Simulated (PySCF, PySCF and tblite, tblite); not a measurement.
# C3H7F3O3Si2: conformers and averaged spectra, part 4 of 4

PySCF and tblite. Atoms count from 0.

### 11 Shieldings, conformer 2: BLYP/def2-SVP

Job settings and geometry (Å):

```
{"job": {"xc": "BLYP", "basis": "def2-SVP", "kind": "nmr", "pop": false}, "charge": 0, "multiplicity": 1}
C      1.654097     1.576206    -0.808900
O      1.028132     0.370996    -0.375343
C      1.673254    -0.402936     0.507783
O      2.768284    -0.147405     0.943128
Si     0.599760    -1.932288     0.958350
O     -0.750382    -1.792055     0.038933
Si    -1.671564    -0.824233    -0.859426
C     -1.974743     0.798224     0.187109
F     -3.274120     0.971783     0.509666
F     -1.304116     0.810079     1.357738
F     -1.610972     1.929259    -0.454926
H      0.888083     2.348037    -0.843722
H      2.077936     1.420570    -1.802178
H      2.446798     1.846659    -0.109036
H      0.201228    -1.890321     2.357671
H      1.228211    -3.168335     0.507109
H     -2.956356    -1.501651    -0.944349
H     -1.032290    -0.406270    -2.095638
```

Output:

```text
coarse grid: 17368 points
cycle   1  E = -1221.3209089455  dE =  1.645e+00  |g| = 1.554e+00  |ddm| = 4.522e+00
cycle   2  E = -1218.9410434469  dE =  2.380e+00  |g| = 3.713e+00  |ddm| = 4.812e+00
cycle   3  E = -1221.6244465472  dE = -2.683e+00  |g| = 8.005e-01  |ddm| = 4.216e+00
cycle   4  E = -1221.7363068896  dE = -1.119e-01  |g| = 3.320e-01  |ddm| = 8.419e-01
cycle   5  E = -1221.7548425962  dE = -1.854e-02  |g| = 1.215e-01  |ddm| = 3.106e-01
cycle   6  E = -1221.7574082581  dE = -2.566e-03  |g| = 4.022e-02  |ddm| = 1.269e-01
cycle   7  E = -1221.7576903253  dE = -2.821e-04  |g| = 1.202e-02  |ddm| = 3.704e-02
cycle   8  E = -1221.7577166869  dE = -2.636e-05  |g| = 3.901e-03  |ddm| = 1.158e-02
cycle   9  E = -1221.7577191544  dE = -2.467e-06  |g| = 1.479e-03  |ddm| = 3.734e-03
final grid: 163520 points
cycle  10  E = -1221.9937388413  dE = -4.883e-05  |g| = 1.279e-02  |ddm| = 3.352e-02
cycle  11  E = -1221.9936687671  dE =  7.007e-05  |g| = 2.372e-02  |ddm| = 2.388e-02
cycle  12  E = -1221.9937676310  dE = -9.886e-05  |g| = 1.866e-03  |ddm| = 1.594e-02
cycle  13  E = -1221.9937683214  dE = -6.903e-07  |g| = 6.047e-04  |ddm| = 1.959e-03
cycle  14  E = -1221.9937683655  dE = -4.411e-08  |g| = 3.431e-04  |ddm| = 6.410e-04
cycle  15  E = -1221.9937683883  dE = -2.284e-08  |g| = 1.094e-04  |ddm| = 3.327e-04
cycle  16  E = -1221.9937683906  dE = -2.281e-09  |g| = 2.231e-05  |ddm| = 9.796e-05
cycle  17  E = -1221.9937683907  dE = -1.128e-10  |g| = 6.685e-06  |ddm| = 2.802e-05
converged SCF energy = -1221.9937683907

GIAO shielding tensors (ppm)
atom      isotropic    diamagn.    paramagn.     s11        s22        s33       span
  0 C      144.236     244.581    -100.345    105.621    142.556    184.532     78.912
  1 O      121.989     402.791    -280.802    -69.585    185.294    250.257    319.842
  2 C       19.843     259.879    -240.036    -69.492     47.090     81.931    151.422
  3 O     -114.356     396.306    -510.662   -451.277   -219.801    328.009    779.286
  4 Si     449.074     883.255    -434.181    404.430    438.340    504.452    100.022
  5 O      310.134     396.519     -86.385    258.393    326.101    345.907     87.514
  6 Si     433.280     881.733    -448.453    405.580    430.977    463.282     57.702
  7 C       52.240     251.352    -199.112     49.746     52.109     54.865      5.118
  8 F      252.982     468.856    -215.874    163.956    262.663    332.327    168.371
  9 F      253.349     480.701    -227.352    161.840    271.195    327.012    165.172
 10 F      258.517     476.608    -218.091    167.818    269.426    338.306    170.488
 11 H       28.325      32.498      -4.173     23.012     29.557     32.406      9.394
 12 H       28.808      29.901      -1.093     24.309     26.654     35.460     11.151
 13 H       26.503      30.599      -4.095     22.650     25.951     30.908      8.258
 14 H       26.716      31.079      -4.363     23.249     25.278     31.622      8.373
 15 H       26.785      29.695      -2.910     22.893     25.150     32.312      9.420
 16 H       26.812      29.273      -2.461     23.157     25.158     32.122      8.965
 17 H       26.528      32.953      -6.425     24.028     25.014     30.543      6.515
```

Run time: 41 s. Hardware: 1 thread of Arm Neoverse V2, shared host; peak memory 0.77 GiB.

Key values: HOMO -6.01 eV, LUMO -1.40 eV; dipole 1.90 D.

### 12 Single-point energy, conformer 2: BLYP/def2-SVP

The job, as its differences from that of step 11:

```diff
@@ -1,2 +1,2 @@
-{"job": {"xc": "BLYP", "basis": "def2-SVP", "kind": "nmr", "pop": false}, "charge": 0, "multiplicity": 1}
+{"job": {"xc": "BLYP", "basis": "def2-SVP", "kind": "sp"}, "charge": 0, "multiplicity": 1}
 C      1.654097     1.576206    -0.808900
```

Output:

```text
coarse grid: 17368 points
cycle   1  E = -1221.3209089455  dE =  1.645e+00  |g| = 1.554e+00  |ddm| = 4.522e+00
cycle   2  E = -1218.9410434469  dE =  2.380e+00  |g| = 3.713e+00  |ddm| = 4.812e+00
cycle   3  E = -1221.6244465472  dE = -2.683e+00  |g| = 8.005e-01  |ddm| = 4.216e+00
cycle   4  E = -1221.7363068896  dE = -1.119e-01  |g| = 3.320e-01  |ddm| = 8.419e-01
cycle   5  E = -1221.7548425962  dE = -1.854e-02  |g| = 1.215e-01  |ddm| = 3.106e-01
cycle   6  E = -1221.7574082581  dE = -2.566e-03  |g| = 4.022e-02  |ddm| = 1.269e-01
cycle   7  E = -1221.7576903253  dE = -2.821e-04  |g| = 1.202e-02  |ddm| = 3.704e-02
cycle   8  E = -1221.7577166869  dE = -2.636e-05  |g| = 3.901e-03  |ddm| = 1.158e-02
cycle   9  E = -1221.7577191544  dE = -2.467e-06  |g| = 1.479e-03  |ddm| = 3.734e-03
final grid: 163520 points
cycle  10  E = -1221.9937388413  dE = -4.883e-05  |g| = 1.279e-02  |ddm| = 3.352e-02
cycle  11  E = -1221.9936687671  dE =  7.007e-05  |g| = 2.372e-02  |ddm| = 2.388e-02
cycle  12  E = -1221.9937676310  dE = -9.886e-05  |g| = 1.866e-03  |ddm| = 1.594e-02
cycle  13  E = -1221.9937683214  dE = -6.903e-07  |g| = 6.047e-04  |ddm| = 1.959e-03
cycle  14  E = -1221.9937683655  dE = -4.411e-08  |g| = 3.431e-04  |ddm| = 6.410e-04
cycle  15  E = -1221.9937683883  dE = -2.284e-08  |g| = 1.094e-04  |ddm| = 3.327e-04
cycle  16  E = -1221.9937683906  dE = -2.281e-09  |g| = 2.231e-05  |ddm| = 9.796e-05
cycle  17  E = -1221.9937683907  dE = -1.128e-10  |g| = 6.685e-06  |ddm| = 2.802e-05
converged SCF energy = -1221.9937683907
```

It took 30 s on 1 thread of Arm Neoverse V2, shared host; peak memory 0.49 GiB.

Key values: HOMO -6.01 eV, LUMO -1.40 eV; dipole 1.90 D.

### 13 Shieldings, conformer 3: BLYP/def2-SVP

Job settings and geometry (Å):

```
{"job": {"xc": "BLYP", "basis": "def2-SVP", "kind": "nmr", "pop": false}, "charge": 0, "multiplicity": 1}
C      2.895676     0.655688    -0.716203
O      2.270822    -0.290877     0.155767
C      0.978073    -0.489634    -0.003301
O      0.312982     0.067926    -0.856940
Si     0.101437    -1.705768     1.198706
O     -1.407542    -1.509669     0.626811
Si    -2.179895    -0.486603    -0.381126
C     -1.882480     1.326526     0.272053
F     -0.939840     1.400413     1.242030
F     -1.515916     2.214141    -0.667203
F     -3.000777     1.844173     0.831582
H      2.315751     1.579679    -0.740091
H      2.956014     0.248286    -1.726794
H      3.889835     0.830882    -0.314364
H      0.183409    -1.236317     2.571896
H      0.482398    -3.084849     0.925475
H     -3.566955    -0.764364    -0.011033
H     -1.901753    -0.593315    -1.797402
```

Output:

```text
coarse grid: 17368 points
cycle   1  E = -1221.3306543166  dE =  1.676e+00  |g| = 1.537e+00  |ddm| = 4.534e+00
cycle   2  E = -1219.0387893189  dE =  2.292e+00  |g| = 3.685e+00  |ddm| = 4.560e+00
cycle   3  E = -1221.6378428375  dE = -2.599e+00  |g| = 7.560e-01  |ddm| = 3.913e+00
cycle   4  E = -1221.7338660143  dE = -9.602e-02  |g| = 3.438e-01  |ddm| = 8.162e-01
cycle   5  E = -1221.7538350460  dE = -1.997e-02  |g| = 1.192e-01  |ddm| = 3.091e-01
cycle   6  E = -1221.7563299305  dE = -2.495e-03  |g| = 3.903e-02  |ddm| = 1.247e-01
cycle   7  E = -1221.7566032386  dE = -2.733e-04  |g| = 1.045e-02  |ddm| = 3.639e-02
cycle   8  E = -1221.7566233472  dE = -2.011e-05  |g| = 3.857e-03  |ddm| = 1.114e-02
cycle   9  E = -1221.7566257394  dE = -2.392e-06  |g| = 1.318e-03  |ddm| = 3.399e-03
final grid: 163520 points
cycle  10  E = -1221.9899624940  dE = -4.405e-05  |g| = 1.190e-02  |ddm| = 3.121e-02
cycle  11  E = -1221.9898987602  dE =  6.373e-05  |g| = 2.225e-02  |ddm| = 2.333e-02
cycle  12  E = -1221.9899882418  dE = -8.948e-05  |g| = 1.996e-03  |ddm| = 1.576e-02
cycle  13  E = -1221.9899890465  dE = -8.046e-07  |g| = 5.650e-04  |ddm| = 2.027e-03
cycle  14  E = -1221.9899890799  dE = -3.340e-08  |g| = 3.608e-04  |ddm| = 6.368e-04
cycle  15  E = -1221.9899891053  dE = -2.548e-08  |g| = 1.006e-04  |ddm| = 3.328e-04
cycle  16  E = -1221.9899891073  dE = -1.915e-09  |g| = 2.315e-05  |ddm| = 9.419e-05
cycle  17  E = -1221.9899891074  dE = -1.201e-10  |g| = 6.235e-06  |ddm| = 2.850e-05
converged SCF energy = -1221.9899891074

GIAO shielding tensors (ppm)
atom      isotropic    diamagn.    paramagn.     s11        s22        s33       span
  0 C      138.269     243.646    -105.377    108.623    126.473    179.710     71.087
  1 O      126.639     399.354    -272.714    -57.626    177.159    260.386    318.012
  2 C        9.407     265.184    -255.778    -73.913     19.718     82.414    156.327
  3 O     -112.006     401.541    -513.547   -422.234   -202.161    288.376    710.610
  4 Si     449.444     884.385    -434.941    400.811    437.742    509.779    108.968
  5 O      307.157     396.482     -89.326    256.569    326.452    338.449     81.880
  6 Si     436.147     880.235    -444.088    403.030    433.579    471.833     68.803
  7 C       52.108     250.152    -198.043     49.723     50.709     55.893      6.169
  8 F      255.355     482.537    -227.182    169.107    270.938    326.021    156.914
  9 F      256.831     476.089    -219.258    170.062    270.463    329.969    159.907
 10 F      251.704     468.062    -216.358    160.855    261.112    333.145    172.290
 11 H       27.347      32.335      -4.988     23.238     26.912     31.890      8.652
 12 H       28.057      29.798      -1.741     24.528     25.818     33.824      9.295
 13 H       28.168      27.969       0.199     24.926     26.774     32.804      7.878
 14 H       26.704      31.887      -5.183     23.534     24.835     31.743      8.209
 15 H       26.832      30.613      -3.780     22.904     25.012     32.581      9.678
 16 H       26.883      28.672      -1.789     23.340     25.284     32.027      8.687
 17 H       26.186      31.962      -5.775     23.283     24.626     30.650      7.367
```

It took 40 s on 1 thread of Arm Neoverse V2, shared host; peak memory 0.77 GiB.

Key values: HOMO -6.40 eV, LUMO -1.62 eV; dipole 3.79 D.

### 14 Single-point energy, conformer 3: BLYP/def2-SVP

The job, as its differences from that of step 13:

```diff
@@ -1,2 +1,2 @@
-{"job": {"xc": "BLYP", "basis": "def2-SVP", "kind": "nmr", "pop": false}, "charge": 0, "multiplicity": 1}
+{"job": {"xc": "BLYP", "basis": "def2-SVP", "kind": "sp"}, "charge": 0, "multiplicity": 1}
 C      2.895676     0.655688    -0.716203
```

Output:

```text
coarse grid: 17368 points
cycle   1  E = -1221.3306543166  dE =  1.676e+00  |g| = 1.537e+00  |ddm| = 4.534e+00
cycle   2  E = -1219.0387893189  dE =  2.292e+00  |g| = 3.685e+00  |ddm| = 4.560e+00
cycle   3  E = -1221.6378428375  dE = -2.599e+00  |g| = 7.560e-01  |ddm| = 3.913e+00
cycle   4  E = -1221.7338660143  dE = -9.602e-02  |g| = 3.438e-01  |ddm| = 8.162e-01
cycle   5  E = -1221.7538350460  dE = -1.997e-02  |g| = 1.192e-01  |ddm| = 3.091e-01
cycle   6  E = -1221.7563299305  dE = -2.495e-03  |g| = 3.903e-02  |ddm| = 1.247e-01
cycle   7  E = -1221.7566032386  dE = -2.733e-04  |g| = 1.045e-02  |ddm| = 3.639e-02
cycle   8  E = -1221.7566233472  dE = -2.011e-05  |g| = 3.857e-03  |ddm| = 1.114e-02
cycle   9  E = -1221.7566257394  dE = -2.392e-06  |g| = 1.318e-03  |ddm| = 3.399e-03
final grid: 163520 points
cycle  10  E = -1221.9899624940  dE = -4.405e-05  |g| = 1.190e-02  |ddm| = 3.121e-02
cycle  11  E = -1221.9898987602  dE =  6.373e-05  |g| = 2.225e-02  |ddm| = 2.333e-02
cycle  12  E = -1221.9899882418  dE = -8.948e-05  |g| = 1.996e-03  |ddm| = 1.576e-02
cycle  13  E = -1221.9899890465  dE = -8.046e-07  |g| = 5.650e-04  |ddm| = 2.027e-03
cycle  14  E = -1221.9899890799  dE = -3.340e-08  |g| = 3.608e-04  |ddm| = 6.368e-04
cycle  15  E = -1221.9899891053  dE = -2.548e-08  |g| = 1.006e-04  |ddm| = 3.328e-04
cycle  16  E = -1221.9899891073  dE = -1.915e-09  |g| = 2.315e-05  |ddm| = 9.419e-05
cycle  17  E = -1221.9899891074  dE = -1.201e-10  |g| = 6.235e-06  |ddm| = 2.850e-05
converged SCF energy = -1221.9899891074
```

It took 29 s on 1 thread of Arm Neoverse V2, shared host; peak memory 0.49 GiB.

Key values: HOMO -6.40 eV, LUMO -1.62 eV; dipole 3.79 D.

### 15 Shieldings, conformer 4: BLYP/def2-SVP

Job settings and geometry (Å):

```
{"job": {"xc": "BLYP", "basis": "def2-SVP", "kind": "nmr", "pop": false}, "charge": 0, "multiplicity": 1}
C      2.452200     1.065294     0.687431
O      1.467255     0.293349     0.005079
C      1.788153    -0.272550    -1.172167
O      2.872732    -0.160418    -1.684686
Si     0.278277    -1.244825    -1.863598
O     -0.879074    -1.004634    -0.737113
Si    -1.177846    -0.277623     0.671657
C     -3.034188    -0.768470     0.974056
F     -3.235080    -2.098829     1.046999
F     -3.500995    -0.264558     2.138349
F     -3.872836    -0.317272     0.020700
H      2.022101     2.040836     0.908509
H      3.334153     1.169469     0.051885
H      2.715409     0.554566     1.613550
H      0.561816    -2.673018    -1.894976
H     -0.193216    -0.644977    -3.104217
H     -1.175008     1.172446     0.556884
H     -0.432612    -0.872475     1.770002
```

Output:

```text
coarse grid: 17368 points
cycle   1  E = -1221.3231706868  dE =  1.647e+00  |g| = 1.553e+00  |ddm| = 4.530e+00
cycle   2  E = -1219.1218516691  dE =  2.201e+00  |g| = 3.615e+00  |ddm| = 4.532e+00
cycle   3  E = -1221.6294255299  dE = -2.508e+00  |g| = 7.880e-01  |ddm| = 3.875e+00
cycle   4  E = -1221.7405069737  dE = -1.111e-01  |g| = 2.983e-01  |ddm| = 8.029e-01
cycle   5  E = -1221.7554294454  dE = -1.492e-02  |g| = 1.117e-01  |ddm| = 2.873e-01
cycle   6  E = -1221.7576625246  dE = -2.233e-03  |g| = 3.583e-02  |ddm| = 1.169e-01
cycle   7  E = -1221.7578835861  dE = -2.211e-04  |g| = 1.091e-02  |ddm| = 3.253e-02
cycle   8  E = -1221.7579063685  dE = -2.278e-05  |g| = 3.451e-03  |ddm| = 1.076e-02
cycle   9  E = -1221.7579082995  dE = -1.931e-06  |g| = 1.363e-03  |ddm| = 3.311e-03
final grid: 163520 points
cycle  10  E = -1221.9927685018  dE = -4.343e-05  |g| = 1.246e-02  |ddm| = 2.866e-02
cycle  11  E = -1221.9926972324  dE =  7.127e-05  |g| = 2.352e-02  |ddm| = 2.446e-02
cycle  12  E = -1221.9927963998  dE = -9.917e-05  |g| = 2.000e-03  |ddm| = 1.675e-02
cycle  13  E = -1221.9927972145  dE = -8.147e-07  |g| = 5.319e-04  |ddm| = 2.045e-03
cycle  14  E = -1221.9927972465  dE = -3.203e-08  |g| = 3.122e-04  |ddm| = 5.710e-04
cycle  15  E = -1221.9927972650  dE = -1.852e-08  |g| = 1.152e-04  |ddm| = 3.163e-04
cycle  16  E = -1221.9927972675  dE = -2.500e-09  |g| = 2.307e-05  |ddm| = 9.936e-05
cycle  17  E = -1221.9927972677  dE = -1.146e-10  |g| = 6.205e-06  |ddm| = 2.860e-05
converged SCF energy = -1221.9927972677

GIAO shielding tensors (ppm)
atom      isotropic    diamagn.    paramagn.     s11        s22        s33       span
  0 C      145.705     242.914     -97.209    105.473    145.621    186.021     80.548
  1 O      126.647     401.019    -274.372    -64.950    193.393    251.497    316.447
  2 C       20.430     259.338    -238.908    -71.484     50.181     82.592    154.076
  3 O     -111.990     394.490    -506.481   -451.528   -218.335    333.892    785.421
  4 Si     449.011     883.331    -434.321    401.541    439.594    505.897    104.356
  5 O      318.896     395.593     -76.696    277.097    315.708    363.883     86.786
  6 Si     444.406     883.992    -439.586    413.310    438.886    481.023     67.713
  7 C       53.101     257.878    -204.777     50.485     53.831     54.987      4.502
  8 F      259.613     470.627    -211.014    167.264    276.718    334.857    167.593
  9 F      265.220     470.780    -205.560    167.770    292.813    335.077    167.308
 10 F      259.596     471.681    -212.085    167.320    276.416    335.051    167.731
 11 H       28.683      31.012      -2.329     24.245     27.489     34.313     10.068
 12 H       26.128      29.117      -2.990     22.079     26.062     30.242      8.164
 13 H       28.751      29.973      -1.222     24.233     27.210     34.809     10.576
 14 H       26.747      30.189      -3.441     22.892     25.351     31.999      9.108
 15 H       26.748      30.639      -3.892     22.888     25.361     31.995      9.106
 16 H       26.948      34.556      -7.609     23.263     26.716     30.865      7.602
 17 H       26.927      33.919      -6.992     23.215     26.658     30.909      7.693
```

It took 38 s on 1 thread of Arm Neoverse V2, shared host; peak memory 0.77 GiB.

This run: HOMO -6.24 eV, LUMO -1.65 eV; dipole 2.88 D.

### 16 Single-point energy, conformer 4: BLYP/def2-SVP

The job, as its differences from that of step 15:

```diff
@@ -1,2 +1,2 @@
-{"job": {"xc": "BLYP", "basis": "def2-SVP", "kind": "nmr", "pop": false}, "charge": 0, "multiplicity": 1}
+{"job": {"xc": "BLYP", "basis": "def2-SVP", "kind": "sp"}, "charge": 0, "multiplicity": 1}
 C      2.452200     1.065294     0.687431
```

Output:

```text
coarse grid: 17368 points
cycle   1  E = -1221.3231706868  dE =  1.647e+00  |g| = 1.553e+00  |ddm| = 4.530e+00
cycle   2  E = -1219.1218516691  dE =  2.201e+00  |g| = 3.615e+00  |ddm| = 4.532e+00
cycle   3  E = -1221.6294255299  dE = -2.508e+00  |g| = 7.880e-01  |ddm| = 3.875e+00
cycle   4  E = -1221.7405069737  dE = -1.111e-01  |g| = 2.983e-01  |ddm| = 8.029e-01
cycle   5  E = -1221.7554294454  dE = -1.492e-02  |g| = 1.117e-01  |ddm| = 2.873e-01
cycle   6  E = -1221.7576625246  dE = -2.233e-03  |g| = 3.583e-02  |ddm| = 1.169e-01
cycle   7  E = -1221.7578835861  dE = -2.211e-04  |g| = 1.091e-02  |ddm| = 3.253e-02
cycle   8  E = -1221.7579063685  dE = -2.278e-05  |g| = 3.451e-03  |ddm| = 1.076e-02
cycle   9  E = -1221.7579082995  dE = -1.931e-06  |g| = 1.363e-03  |ddm| = 3.311e-03
final grid: 163520 points
cycle  10  E = -1221.9927685018  dE = -4.343e-05  |g| = 1.246e-02  |ddm| = 2.866e-02
cycle  11  E = -1221.9926972324  dE =  7.127e-05  |g| = 2.352e-02  |ddm| = 2.446e-02
cycle  12  E = -1221.9927963998  dE = -9.917e-05  |g| = 2.000e-03  |ddm| = 1.675e-02
cycle  13  E = -1221.9927972145  dE = -8.147e-07  |g| = 5.319e-04  |ddm| = 2.045e-03
cycle  14  E = -1221.9927972465  dE = -3.203e-08  |g| = 3.122e-04  |ddm| = 5.710e-04
cycle  15  E = -1221.9927972650  dE = -1.852e-08  |g| = 1.152e-04  |ddm| = 3.163e-04
cycle  16  E = -1221.9927972675  dE = -2.500e-09  |g| = 2.307e-05  |ddm| = 9.936e-05
cycle  17  E = -1221.9927972677  dE = -1.146e-10  |g| = 6.205e-06  |ddm| = 2.860e-05
converged SCF energy = -1221.9927972677
```

Run time: 27 s. Hardware: 1 thread of Arm Neoverse V2, shared host; peak memory 0.48 GiB.

Key values: HOMO -6.24 eV, LUMO -1.65 eV; dipole 2.88 D.

### 17 The ensemble: properties at BLYP/def2-SVP

Job settings and geometry (Å):

```
{"job": {"study": "conf", "smiles": "COC(=O)[SiH2]O[SiH2]C(F)(F)F", "search": {"seed": 9249, "n_embed": 200, "ff_keep": 26, "window": 3.0, "nmax": 10, "temps": [180, 230, 298.15, 330, 400], "t_ref": 298.15, "order": 0.001}, "level": {"nmr": {"xc": "BLYP", "basis": "def2-SVP"}, "sp": {"xc": "BLYP", "basis": "def2-SVP"}, "change": "BLYP/def2-SVP; energies BLYP/def2-SVP", "top": 4}, "kind": "conf"}, "charge": 0, "multiplicity": 1}
C      1.654097     1.576206    -0.808900
O      1.028132     0.370996    -0.375343
C      1.673254    -0.402936     0.507783
O      2.768284    -0.147405     0.943128
Si     0.599760    -1.932288     0.958350
O     -0.750382    -1.792055     0.038933
Si    -1.671564    -0.824233    -0.859426
C     -1.974743     0.798224     0.187109
F     -3.274120     0.971783     0.509666
F     -1.304116     0.810079     1.357738
F     -1.610972     1.929259    -0.454926
H      0.888083     2.348037    -0.843722
H      2.077936     1.420570    -1.802178
H      2.446798     1.846659    -0.109036
H      0.201228    -1.890321     2.357671
H      1.228211    -3.168335     0.507109
H     -2.956356    -1.501651    -0.944349
H     -1.032290    -0.406270    -2.095638
```

Output:

```text
conformer  sym    E(xTB)   E(DFT)   G(298.15 K)  weight  dipole/D
    1     Cs      0.000    3.285    4.088   0.0009    6.680
    2     C1      1.694    0.000    0.000   0.9385    1.896
    3     C1      0.986    2.303    3.261   0.0038    3.794
    4     C1      2.622    2.060    1.662   0.0568    2.876

mean shielding (ppm) by class
class atoms           180 K      230 K   298.15 K      330 K      400 K
  0 C  0            144.246    144.264    144.291    144.299    144.303
  1 O  1            122.025    122.102    122.275    122.372      122.6
  2 C  2             19.845     19.845     19.826     19.806     19.733
  3 O  3           -114.338   -114.299    -114.21   -114.159    -114.04
  4 Si 4            449.073    449.073    449.072    449.072    449.074
  5 O  5            310.199    310.335    310.622    310.776    311.116
  6 Si 6            433.364    433.544    433.938    434.159    434.668
  7 C  7             52.246      52.26     52.288     52.303     52.336
  8 F  8,9,10       254.999    255.102    255.329    255.454    255.742
  9 H  11,12,13      27.878     27.878     27.877     27.877     27.875
 10 H  14,15         26.751     26.751      26.75      26.75      26.75
 11 H  16,17         26.672     26.676     26.685      26.69       26.7
```

Wall time 4.5 min (1 thread of Arm Neoverse V2, shared host). This counts the runs that the step sums up.

Against the first level, at 298 K (shifts, ppm; largest changes first):

```tsv
atoms	B3LYP/6-31G*	BLYP/def2-SVP	change
O1	184.6	219.6	+35.0
Si6	-10.2	-45.2	-35.0
Si4	-27.5	-60.3	-32.9
O3	433.3	456.1	+22.8
O5	10.2	31.3	+21.0
F8, F9, F10	-80.7	-73.2	+7.5
C7	130.1	136.2	+6.1
C0	45.3	44.2	-1.1
C2	168.3	168.7	+0.3
H14, H15	5.21	5.05	-0.15
```

Weights: from B3LYP/6-31G* energies 1: 1 %, 2: 91 %, 3: 2 %, 4: 7 %; from BLYP/def2-SVP energies 1: 0 %, 2: 94 %, 3: 0 %, 4: 6 % (with a dispersion term where the level has one and the same thermal terms, so they don't follow from the SCF energies alone). Times: 2.2 min and 4.5 min.

### 18 What came out

What follows sums up all 4 parts.

| quantity | value |
| --- | --- |
| conformers | 4; the first in weight is no. 2 (C1), 91 % at 298 K |
| root-mean-square dipole | 2.17 D |
| averaged ¹³C shifts (B3LYP/6-31G*) | 168.3, 130.1, 45.3 ppm |
| averaged ¹H shifts (B3LYP/6-31G*) | 5.27, 5.21, 4.04 ppm |
| averaged ¹⁹F shifts (B3LYP/6-31G*) | -80.7 ppm |

What this shows: At 298 K conformer 2 holds 91 % of the ensemble (99 % at 180 K, 83 % at 400 K). xTB puts no. 1 lowest, DFT no. 2. Among conformers over 5 %, H16, H17 differ by 0.21 ppm, while the average moves by 0.02 ppm from 180 to 400 K. Between B3LYP/6-31G* and BLYP/def2-SVP, O1 changes most, by 35.0 ppm; the energies behind both averages, dispersion terms included where typed, rank the same conformer first.
